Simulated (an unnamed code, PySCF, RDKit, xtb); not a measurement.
**ZrN3H7O: which of the isomers drawn lies lowest?**

Which of a sample of isomers of ZrN3H7O is the most stable in the gas at 298.15 K, and what are its properties? The sample is small against all isomers, and the most stable one of this formula need not be in it. One structure proposed beforehand is put among the starts (marked given), to see whether the search confirms or beats it.

The funnel: GFN2-xTB relaxations, single points with a density functional, relaxations at PBE0-D4/def2-SVP, harmonic vibrations (at GFN2-xTB), and a last energy at a higher level. All values are calculated.

1 further run of the same task is left out (it didn't finish).

## Step 1: Drawing up candidates

Isomers were drawn by moving bonds and hydrogen atoms under normal valences; this is a sample, not all of them. O–O, O–halogen and N–halogen bonds and N–N–N chains are not drawn. That gives 1 candidate.

```tsv
label	SMILES	spin
c428	[NH2][Zr]([NH2])([NH2])[OH]	singlet
```

Candidates are built by distance geometry, with a force field where one applies, in up to four conformers (letters a to d). 6 more come from a given structure, shaken or with two atoms exchanged.

## Step 2: First filter: tight binding

All 8 starts are relaxed the same way. One of them, c117 (given structure shaken), in full:

The input, start.xyz:

```xyz
12
c117
N      1.020173     1.189453     1.783517
N     -1.903038    -0.130918     0.239583
N      0.878445    -2.351943     0.050063
O      0.000699     1.192578    -1.682544
Zr    -0.372658     0.339217     0.092644
H      1.749926     1.438610     0.826250
H      1.048059     1.211891     2.057298
H     -2.654505    -0.611576    -0.617096
H     -2.105059    -0.392837     1.392511
H      1.283108    -1.852798    -0.814134
H      1.632036    -2.180906     0.071651
H     -0.250877     1.649692    -2.356489
```

On the command line:

```bash
$ xtb start.xyz --gfn 2 --opt
```

Log (excerpt; [...] marks lines left out):

```text
* xtb version 6.7.1
[...]
          :  # basis functions                  33          :
[...]
          :  # electrons                        32          :
[...]
          :  Hamiltonian                  GFN2-xTB          :
[...]
          :  net charge                          0          :
          :  unpaired electrons                  0          :
[...]
   *** convergence criteria satisfied after 18 iterations ***
[...]
   *** GEOMETRY OPTIMIZATION CONVERGED AFTER 42 ITERATIONS ***
[...]
   *** convergence criteria satisfied after 3 iterations ***
[...]
         ::                     SUMMARY                     ::
         :::::::::::::::::::::::::::::::::::::::::::::::::::::
         :: total energy             -17.991355430017 Eh    ::
         :: gradient norm              0.000967295720 Eh/a0 ::
         :: HOMO-LUMO gap              2.835619819329 eV    ::
         ::.................................................::
         :: SCC energy               -18.142550339748 Eh    ::
         :: -> isotropic ES            0.119516547935 Eh    ::
         :: -> anisotropic ES          0.001725887798 Eh    ::
         :: -> anisotropic XC          0.006521094694 Eh    ::
         :: -> dispersion             -0.005255668438 Eh    ::
         :: repulsion energy           0.151194909730 Eh    ::
         :: add. restraining           0.000000000000 Eh    ::
         :: total charge              -0.000000000000 e     ::
         :::::::::::::::::::::::::::::::::::::::::::::::::::::
[...]
        16        2.0000           -0.3421717              -9.3110 (HOMO)
        17                         -0.2379646              -6.4753 (LUMO)
[...]
     #   Z          covCN         q      C6AA      α(0)
     1   7          2.467    -0.539    34.641     8.740
     2   7          2.466    -0.538    34.595     8.735
     3   7          2.467    -0.535    34.498     8.722
     4   8          1.506    -0.654    26.636     6.960
     5  40          3.262     1.049   102.066    24.310
     6   1          0.888     0.154     1.369     1.831
     7   1          0.889     0.152     1.380     1.838
     8   1          0.901     0.156     1.357     1.823
     9   1          0.901     0.152     1.383     1.840
    10   1          0.897     0.156     1.357     1.823
    11   1          0.892     0.156     1.357     1.823
    12   1          0.905     0.292     0.734     1.340
[...]
     #   Z sym  total        # sym  WBO       # sym  WBO       # sym  WBO
 ---------------------------------------------------------------------------
     1   7      2.937 --     5      0.975     6      0.906     7      0.905
     2   7      2.926 --     5      0.967     9      0.902     8      0.902
     3   7      2.939 --     5      0.980    11      0.903    10      0.902
     4   8      1.935 --     5      0.940    12      0.858
     5  40      4.328 --     3      0.980     1      0.975     2      0.967
                             4      0.940
     6   1      0.976 --     1      0.906
     7   1      0.977 --     1      0.905
     8   1      0.976 --     2      0.902
     9   1      0.977 --     2      0.902
    10   1      0.976 --     3      0.902
    11   1      0.976 --     3      0.903
    12   1      0.915 --     4      0.858
[...]
molecular dipole:
                 x           y           z       tot (Debye)
 q only:       -0.244      -0.043       0.265
   full:       -0.139       0.146       0.013       0.512
molecular quadrupole (traceless):
[...]
          | TOTAL ENERGY              -17.991355430017 Eh   |
          | GRADIENT NORM               0.000967295720 Eh/α |
          | HOMO-LUMO GAP               2.835619819329 eV   |
           -------------------------------------------------
[...]
```

## Step 3: Distinct minima at GFN2-xTB

8 of the 8 relaxations converged; 5 ended on a minimum already found. 3 distinct structures remain:

```tsv
label	start	SMILES after	spin	energy (kcal/mol)
c885	altered	[NH2][Zr]([NH2])([NH2])[OH]	singlet	0.0
c278	altered	[NH2][ZrH2]12[NH2][N]1[OH]2 ‡	singlet	14.5
c124	altered	[NH2][N][ZrH2]([NH2])[OH] ‡	triplet	41.4
```

‡ marks the bonded skeleton alone, with all bonds drawn single: no Lewis structure was assigned that passes a check against the bond lengths.

GFN2-xTB has no spin polarisation, so it can't rank spin states and is rough for open shells.

## Step 4: Second filter: single points

A choice of the minima (the low ones first, few conformers of a pattern, up to a cap) and the lowest that fell apart get a single point at r2SCAN-D4/def2-SVP on the tight-binding geometry, and one at HF/STO-3G for comparison. The lowest singlets are also tried as triplets at the same geometry (label ending in t). The first, c885:

The input, input.yaml:

```yaml
crystal:
  periodic: [false, false, false]
  atoms:
    - {symbol: "N", position_ang: [1.141830, 0.999799, 1.296658]}
    - {symbol: "N", position_ang: [-1.909134, -0.165866, 0.635677]}
    - {symbol: N, position_ang: [0.814352, -1.823718, -0.424713]}
    - {symbol: O, position_ang: [-0.140368, 1.005749, -1.707719]}
    - {symbol: Zr, position_ang: [0.001496, 0.020099, -0.088175]}
    - {symbol: H, position_ang: [1.907584, 1.574245, 0.917538]}
    - {symbol: H, position_ang: [0.628706, 1.611377, 1.946200]}
    - {symbol: H, position_ang: [-2.507248, -0.800618, 0.087318]}
    - {symbol: H, position_ang: [-1.962113, -0.507602, 1.606196]}
    - {symbol: H, position_ang: [1.104456, -2.000700, -1.396768]}
    - {symbol: H, position_ang: [1.617205, -2.087030, 0.162953]}
    - {symbol: H, position_ang: [-0.983446, 1.418763, -1.940522]}
basis:
  gaussian:
    orbitals: def2-SVP
hamiltonian:
  xc: {name: r2SCAN}
  dispersion: d4
scf:
  lower_state_search: "off"
output: {orbitals: {seedname: orbitals}}
```

On the command line:

```bash
$ dft run input.yaml --threads 2 --pin off --max-ram 5220MiB --events-out events.jsonl --progress --plain --runs-dir runs
```

Log (excerpt; [...] marks lines left out):

```text
Warning: RAYON_NUM_THREADS=2 ignored (pool sized by the plan → 2); use --threads N
Functional definition: r2SCAN
  name "r2SCAN"
[...]
1343 factors; their error is unknown
[...]
mean field -7907.79132678 eV, -290.6059711655 hartree, gradient 1.9e-6 eV, S^2 0.000000; 0 other end points of the search recorded, 0 dependent functions left out
reference -7907.79136377 eV, -290.6059725249 hartree; 24, 24 occupied and 98, 98 virtual orbitals, 1343 factors
Total energy: -7907.85516440 eV, -290.6083171550 hartree
Checks for a lower state left out: stability, starts, cluster_reference, orbital_swaps, neighbouring_geometries, increment
```

Run time: 3 s. Hardware: 2 threads of Arm Neoverse V2, shared host; peak memory 0.15 GiB.

Relative energies in kcal/mol, each column from its lowest structure that stays in one piece:

```tsv
label	SMILES	spin	GFN2-xTB	HF/STO-3G	r2SCAN-D4/def2-SVP
c885	[NH2][Zr]([NH2])([NH2])[OH]	singlet	0.0	0.0	0.0
c885t	[NH2][Zr]([NH2])([NH2])[OH]	triplet	–	–	107.8
c124	[NH2][N][ZrH2]([NH2])[OH] ‡	triplet	41.4	127.4	142.9
c278	[NH2][ZrH2]12[NH2][N]1[OH]2 ‡	singlet	14.5	120.0	147.3
c278t	[NH2][ZrH2]12[NH2][N]1[OH]2 ‡	triplet	–	–	230.4
```

‡ marks the bonded skeleton alone, with all bonds drawn single: no Lewis structure was assigned that passes a check against the bond lengths.

## Step 5: Refinement at PBE0-D4/def2-SVP

3 candidates are relaxed at PBE0-D4/def2-SVP (chosen among the lowest in one piece, with other spins of them). The first, c885:

Edit input.yaml of step 4 so:

```diff
@@ -16,9 +16,5 @@
 basis:
-  gaussian:
-    orbitals: def2-SVP
-hamiltonian:
-  xc: {name: r2SCAN}
-  dispersion: d4
-scf:
-  lower_state_search: "off"
-output: {orbitals: {seedname: orbitals}}
+  gaussian: {orbitals: def2-SVP}
+hamiltonian: {xc: pbe0, dispersion: d4}
+scf: {lower_state_search: "off"}
+relax: {f_tol: 0.006}
```

On the command line:

```bash
$ dft run input.yaml --threads 2 --pin off --max-ram 5220MiB --events-out events.jsonl --progress --plain --runs-dir runs
```

Log (excerpt; [...] marks lines left out):

```text
Warning: RAYON_NUM_THREADS=2 ignored (pool sized by the plan → 2); use --threads N
[...]
Functional definition: PBE0
  name "PBE0"
[...]
1362 factors; integrals over basis functions are off by at most 3.9e-4 eV
[...]
mean field -7902.88191886 eV, -290.4255537522 hartree, gradient 5.4e-6 eV, S^2 0.000000; 0 other end points of the search recorded, 0 dependent functions left out
[...]
reference -7902.88199134 eV, -290.4255564158 hartree; 24, 24 occupied and 98, 98 virtual orbitals, 1362 factors
relax step   1: F+E_penalty+E_count = -7903.09303124 eV  Δ(F+E_penalty+E_count) = +0.000e0 eV  max|allowed force component| = 1.368e0 eV/Å  Δτ_max = 0.0000 Å  (17 SCF iters, accepted)
[...]
relax step   6: F+E_penalty+E_count = -7903.66553784 eV  Δ(F+E_penalty+E_count) = -1.500e-2 eV  max|allowed force component| = 1.095e0 eV/Å  Δτ_max = 0.1952 Å  (19 SCF iters, accepted)
[...]
Atom 3 at    -0.365607     1.153174    -1.703452 Å, force     0.000252     0.000311     0.000457 eV/Å
Atom 4 at    -0.064302     0.080545    -0.121110 Å, force    -0.000490    -0.000071    -0.000727 eV/Å
Atom 5 at     1.843615     1.692028     1.063898 Å, force    -0.000224    -0.000168    -0.000106 eV/Å
Atom 6 at     0.867038     1.133039     2.264199 Å, force     0.000077    -0.000147    -0.000032 eV/Å
Atom 7 at    -2.068108    -1.364240     1.129362 Å, force     0.000293    -0.000146    -0.000000 eV/Å
Atom 8 at    -2.640780     0.157193     0.876348 Å, force    -0.000153     0.000086    -0.000175 eV/Å
Atom 9 at     0.782158    -2.221991    -1.394829 Å, force    -0.000240    -0.000225     0.000107 eV/Å
Atom 10 at     1.710537    -2.042881    -0.048382 Å, force     0.000005     0.000142    -0.000055 eV/Å
Atom 11 at    -0.515018     1.686009    -2.481147 Å, force    -0.000075    -0.000290    -0.000200 eV/Å
Dipole moment:    -0.016855     0.061218    -0.087325 e Å
Checks for a lower state left out: stability, starts, cluster_reference, orbital_swaps, neighbouring_geometries, increment
```

Run time: 59 s. Hardware: 2 threads of Arm Neoverse V2, shared host; peak memory 0.26 GiB.

Energy change by step (eV): 0.0000, -0.2423, -0.3237, -0.4706, -0.5575, -0.5725, -0.6482, -0.6517, -0.6590, -0.6678, -0.6745, -0.6262, -0.6755, -0.6765, -0.6772, -0.6789, -0.6792, -0.6787, -0.6780, -0.6795, -0.6796, -0.6796, -0.6796.

After the run. Bond lengths: N1–Zr5 2.045 Å, N2–Zr5 2.045 Å, N3–Zr5 2.045 Å, O4–Zr5 1.935 Å, N1–H6 1.018 Å, N1–H7 1.017 Å, N2–H8 1.017 Å, N2–H9 1.018 Å, N3–H10 1.018 Å, N3–H11 1.017 Å, O4–H12 0.954 Å. Some angles: N1–Zr5–N2 106.9°, N1–Zr5–N3 106.9°, N1–Zr5–O4 111.9°, N2–Zr5–N3 106.9°, N2–Zr5–O4 111.9°, N3–Zr5–O4 111.9°, Zr5–N1–H6 125.6°, Zr5–N1–H7 126.0°, Zr5–N2–H8 126.1°, Zr5–N2–H9 125.5°.

## Step 6: After refinement

```tsv
label	spin	r2SCAN-D4/def2-SVP (kcal/mol)	PBE0-D4/def2-SVP, relaxed (kcal/mol)	time	note
c885	singlet	0.0	0.0	59 s	
c885t	triplet	107.8	79.4	4 min	
c124	triplet	142.9	108.1	6.2 min	fell apart ([H][H].[NH2][N][Zr]([NH2])[OH] ‡)
```

‡ marks the bonded skeleton alone, with all bonds drawn single: no Lewis structure was assigned that passes a check against the bond lengths.

c885: Bond lengths: N1–Zr5 2.045 Å, N2–Zr5 2.045 Å, N3–Zr5 2.045 Å, O4–Zr5 1.935 Å, N1–H6 1.018 Å, N1–H7 1.017 Å, N2–H8 1.017 Å, N2–H9 1.018 Å, N3–H10 1.018 Å, N3–H11 1.017 Å, O4–H12 0.954 Å. Some angles: N1–Zr5–N2 106.9°, N1–Zr5–N3 106.9°, N1–Zr5–O4 111.9°, N2–Zr5–N3 106.9°, N2–Zr5–O4 111.9°, N3–Zr5–O4 111.9°, Zr5–N1–H6 125.6°, Zr5–N1–H7 126.0°, Zr5–N2–H8 126.1°, Zr5–N2–H9 125.5°.

c885t: Bond lengths: N1–Zr5 2.049 Å, N2–Zr5 2.213 Å, N3–Zr5 2.207 Å, O4–Zr5 1.937 Å, N1–H6 1.018 Å, N1–H7 1.018 Å, N2–H8 1.024 Å, N2–H9 1.020 Å, N3–H10 1.020 Å, N3–H11 1.024 Å, O4–H12 0.956 Å. Some angles: N1–Zr5–N2 135.8°, N1–Zr5–N3 97.1°, N1–Zr5–O4 109.9°, N2–Zr5–N3 66.9°, N2–Zr5–O4 104.5°, N3–Zr5–O4 144.8°, Zr5–N1–H6 126.2°, Zr5–N1–H7 125.8°, Zr5–N2–H8 119.7°, Zr5–N2–H9 129.1°.

c124: Bond lengths: N1–N2 1.283 Å, N1–Zr5 1.993 Å, N3–Zr5 2.047 Å, O4–Zr5 1.936 Å, N2–H8 1.020 Å, N2–H9 1.020 Å, N3–H10 1.019 Å, N3–H11 1.018 Å, O4–H12 0.956 Å, H6–H7 0.764 Å. Some angles: N2–N1–Zr5 174.8°, N1–Zr5–N3 115.7°, N1–Zr5–O4 127.6°, N3–Zr5–O4 116.7°, N1–N2–H8 121.5°, N1–N2–H9 121.3°, Zr5–N3–H10 125.7°, Zr5–N3–H11 126.9°, Zr5–O4–H12 167.2°, H8–N2–H9 117.1°.

## Step 7: Vibrations and thermal terms

The lowest few in one piece go on as finalists (c124 drops out). In this search the thermal terms come from GFN2-xTB at its own nearest minimum. The first, c885:

The input, start.xyz:

```xyz
12
c885
N      1.064877     1.068726     1.268558
N     -1.817167    -0.436266     0.796995
N      0.916076    -1.660838    -0.555797
O     -0.365607     1.153174    -1.703452
Zr    -0.064302     0.080545    -0.121110
H      1.843615     1.692028     1.063898
H      0.867038     1.133039     2.264199
H     -2.068108    -1.364240     1.129362
H     -2.640780     0.157193     0.876348
H      0.782158    -2.221991    -1.394829
H      1.710537    -2.042881    -0.048382
H     -0.515018     1.686009    -2.481147
```

On the command line:

```bash
$ xtb start.xyz --gfn 2 --ohess tight
```

Log (excerpt; [...] marks lines left out):

```text
* xtb version 6.7.1
[...]
          :  # basis functions                  33          :
[...]
          :  # electrons                        32          :
[...]
          :  Hamiltonian                  GFN2-xTB          :
[...]
          :  net charge                          0          :
          :  unpaired electrons                  0          :
[...]
   *** convergence criteria satisfied after 14 iterations ***
[...]
   *** GEOMETRY OPTIMIZATION CONVERGED AFTER 78 ITERATIONS ***
[...]
   *** convergence criteria satisfied after 3 iterations ***
[...]
         ::                     SUMMARY                     ::
         :::::::::::::::::::::::::::::::::::::::::::::::::::::
         :: total energy             -17.991392117677 Eh    ::
         :: gradient norm              0.000791170600 Eh/a0 ::
         :: HOMO-LUMO gap              2.809020129614 eV    ::
         ::.................................................::
         :: SCC energy               -18.142005212172 Eh    ::
         :: -> isotropic ES            0.119512400663 Eh    ::
         :: -> anisotropic ES          0.001681110506 Eh    ::
         :: -> anisotropic XC          0.006584533702 Eh    ::
         :: -> dispersion             -0.005253185500 Eh    ::
         :: repulsion energy           0.150613094494 Eh    ::
         :: add. restraining           0.000000000000 Eh    ::
         :: total charge               0.000000000000 e     ::
         :::::::::::::::::::::::::::::::::::::::::::::::::::::
[...]
        16        2.0000           -0.3421446              -9.3102 (HOMO)
        17                         -0.2389150              -6.5012 (LUMO)
[...]
molecular dipole:
                 x           y           z       tot (Debye)
 q only:       -0.172      -0.064       0.299
   full:       -0.107       0.149       0.042       0.478
molecular quadrupole (traceless):
[...]
          | TOTAL ENERGY              -17.991392117678 Eh   |
          | TOTAL ENTHALPY            -17.902061141273 Eh   |
          | TOTAL FREE ENERGY         -17.952198411781 Eh   |
          | GRADIENT NORM               0.000791166507 Eh/α |
[...]
```

## Step 8: Thermal terms of the finalists

As xtb prints them, at 298.15 K, with its own treatment of low modes:

```tsv
label	SMILES	spin	lowest mode (cm⁻¹)	zero-point (kcal/mol)	G − E (kcal/mol)
c885	[NH2][Zr]([NH2])([NH2])[OH] ‡	singlet	63	48.0	24.6
c885t	[NH2][Zr]([NH2])([NH2])[OH] ‡	triplet	22	48.0	24.9
```

‡ marks the bonded skeleton alone, with all bonds drawn single: no Lewis structure was assigned that passes a check against the bond lengths.

## Step 9: Energies at the top level

Each finalist gets a single point at CCSD(T)/def2-SVP + MP2/def2-TZVPP - MP2/def2-SVP.

c885, CCSD(T)/def2-SVP:

The input, input.yaml:

```yaml
crystal:
  periodic: [false, false, false]
  atoms:
    - {symbol: N, position_ang: [1.064877, 1.068726, 1.268558]}
    - {symbol: N, position_ang: [-1.817167, -0.436266, 0.796995]}
    - {symbol: "N", position_ang: [0.916076, -1.660838, -0.555797]}
    - {symbol: O, position_ang: [-0.365607, 1.153174, -1.703452]}
    - {symbol: Zr, position_ang: [-0.064302, 0.080545, -0.121110]}
    - {symbol: H, position_ang: [1.843615, 1.692028, 1.063898]}
    - {symbol: H, position_ang: [0.867038, 1.133039, 2.264199]}
    - {symbol: H, position_ang: [-2.068108, -1.364240, 1.129362]}
    - {symbol: H, position_ang: [-2.640780, 0.157193, 0.876348]}
    - {symbol: H, position_ang: [0.782158, -2.221991, -1.394829]}
    - {symbol: H, position_ang: [1.710537, -2.042881, -0.048382]}
    - {symbol: H, position_ang: [-0.515018, 1.686009, -2.481147]}
basis:
  gaussian:
    orbitals: def2-SVP
correlation:
  method: ccsd_t
  frozen_orbitals: {"N": 1, H: 0, Zr: 0, O: 1}
```

On the command line:

```bash
$ dft run input.yaml --threads 2 --pin off --max-ram 5220MiB --events-out events.jsonl --progress --plain --runs-dir runs
```

Log (excerpt; [...] marks lines left out):

```text
Warning: RAYON_NUM_THREADS=2 ignored (pool sized by the plan → 2); use --threads N
Functional definition: HF
  name "HF"
[...]
1252 factors; integrals over basis functions are off by at most 1.3e-3 eV
[...]
mean field -7858.75849971 eV, -288.8040480066 hartree, gradient 1.5e-6 eV, S^2 0.000000; 0 other end points of the search recorded, 0 dependent functions left out
4 core orbitals not correlated: weight in the atoms' cores, before any rotation towards them, 1.000 or more for the frozen orbitals, at most 0.000 for the correlated occupied ones
reference -7858.75849971 eV, -288.8040480066 hartree; 20, 20 occupied and 98, 98 virtual orbitals, 1252 factors
second order -26.23783761 eV of doubles, -0.00000000 eV of singles
cycle   1  -26.22036645 eV  change    1.7e-2 eV  update   1.5e-1
[...]
cycle  10  -27.07964220 eV  change    4.8e-6 eV  update   2.0e-5
perturbative correction -0.83778910 eV, -0.0307881816 hartree
Total energy: -7886.67593102 eV, -289.8299946840 hartree
```

Wall time 27 s (2 threads of Arm Neoverse V2, shared host); peak memory 0.88 GiB.

## Step 10: c885 at MP2/def2-TZVPP

Edit input.yaml of step 9 so:

```diff
@@ -3,5 +3,5 @@
   atoms:
-    - {symbol: N, position_ang: [1.064877, 1.068726, 1.268558]}
+    - {symbol: "N", position_ang: [1.064877, 1.068726, 1.268558]}
     - {symbol: N, position_ang: [-1.817167, -0.436266, 0.796995]}
-    - {symbol: "N", position_ang: [0.916076, -1.660838, -0.555797]}
+    - {symbol: N, position_ang: [0.916076, -1.660838, -0.555797]}
     - {symbol: O, position_ang: [-0.365607, 1.153174, -1.703452]}
@@ -16,6 +16,3 @@
 basis:
-  gaussian:
-    orbitals: def2-SVP
-correlation:
-  method: ccsd_t
-  frozen_orbitals: {"N": 1, H: 0, Zr: 0, O: 1}
+  gaussian: {orbitals: def2-TZVPP}
+correlation: {method: mp2, frozen_orbitals: {"N": 1, H: 0, Zr: 0, O: 1}}
```

On the command line:

```bash
$ dft run input.yaml --threads 2 --pin off --max-ram 5220MiB --events-out events.jsonl --progress --plain --runs-dir runs
```

Log:

```text
Warning: RAYON_NUM_THREADS=2 ignored (pool sized by the plan → 2); use --threads N
Functional definition: HF
  name "HF"
  exchange = exact_x
  correlation = 0
1688 factors; integrals over basis functions are off by at most 1.0e-3 eV
mean field evaluation 1: about -7856.9423 eV, gradient 7.5e1 eV
mean field evaluation 2: about -7857.0518 eV, gradient 7.5e1 eV
mean field evaluation 4: about -7867.1608 eV, gradient 4.1e0 eV
mean field evaluation 8: about -7867.2502 eV, gradient 4.3e-1 eV
mean field evaluation 16: about -7867.2509 eV, gradient 2.7e-6 eV
mean field -7867.25088970 eV, -289.1161375824 hartree, gradient 2.7e-6 eV, S^2 0.000000; 0 other end points of the search recorded, 0 dependent functions left out
4 core orbitals not correlated: weight in the atoms' cores, before any rotation towards them, 1.000 or more for the frozen orbitals, at most 0.000 for the correlated occupied ones
reference -7867.25088970 eV, -289.1161375824 hartree; 20, 20 occupied and 254, 254 virtual orbitals, 1688 factors
second order -34.13813316 eV of doubles, -0.00000000 eV of singles
Total energy: -7901.38902286 eV, -290.3706908364 hartree
```

Run time: 6 s. Hardware: 2 threads of Arm Neoverse V2, shared host; peak memory 0.7 GiB.

(Continued in part 2 of 2.)
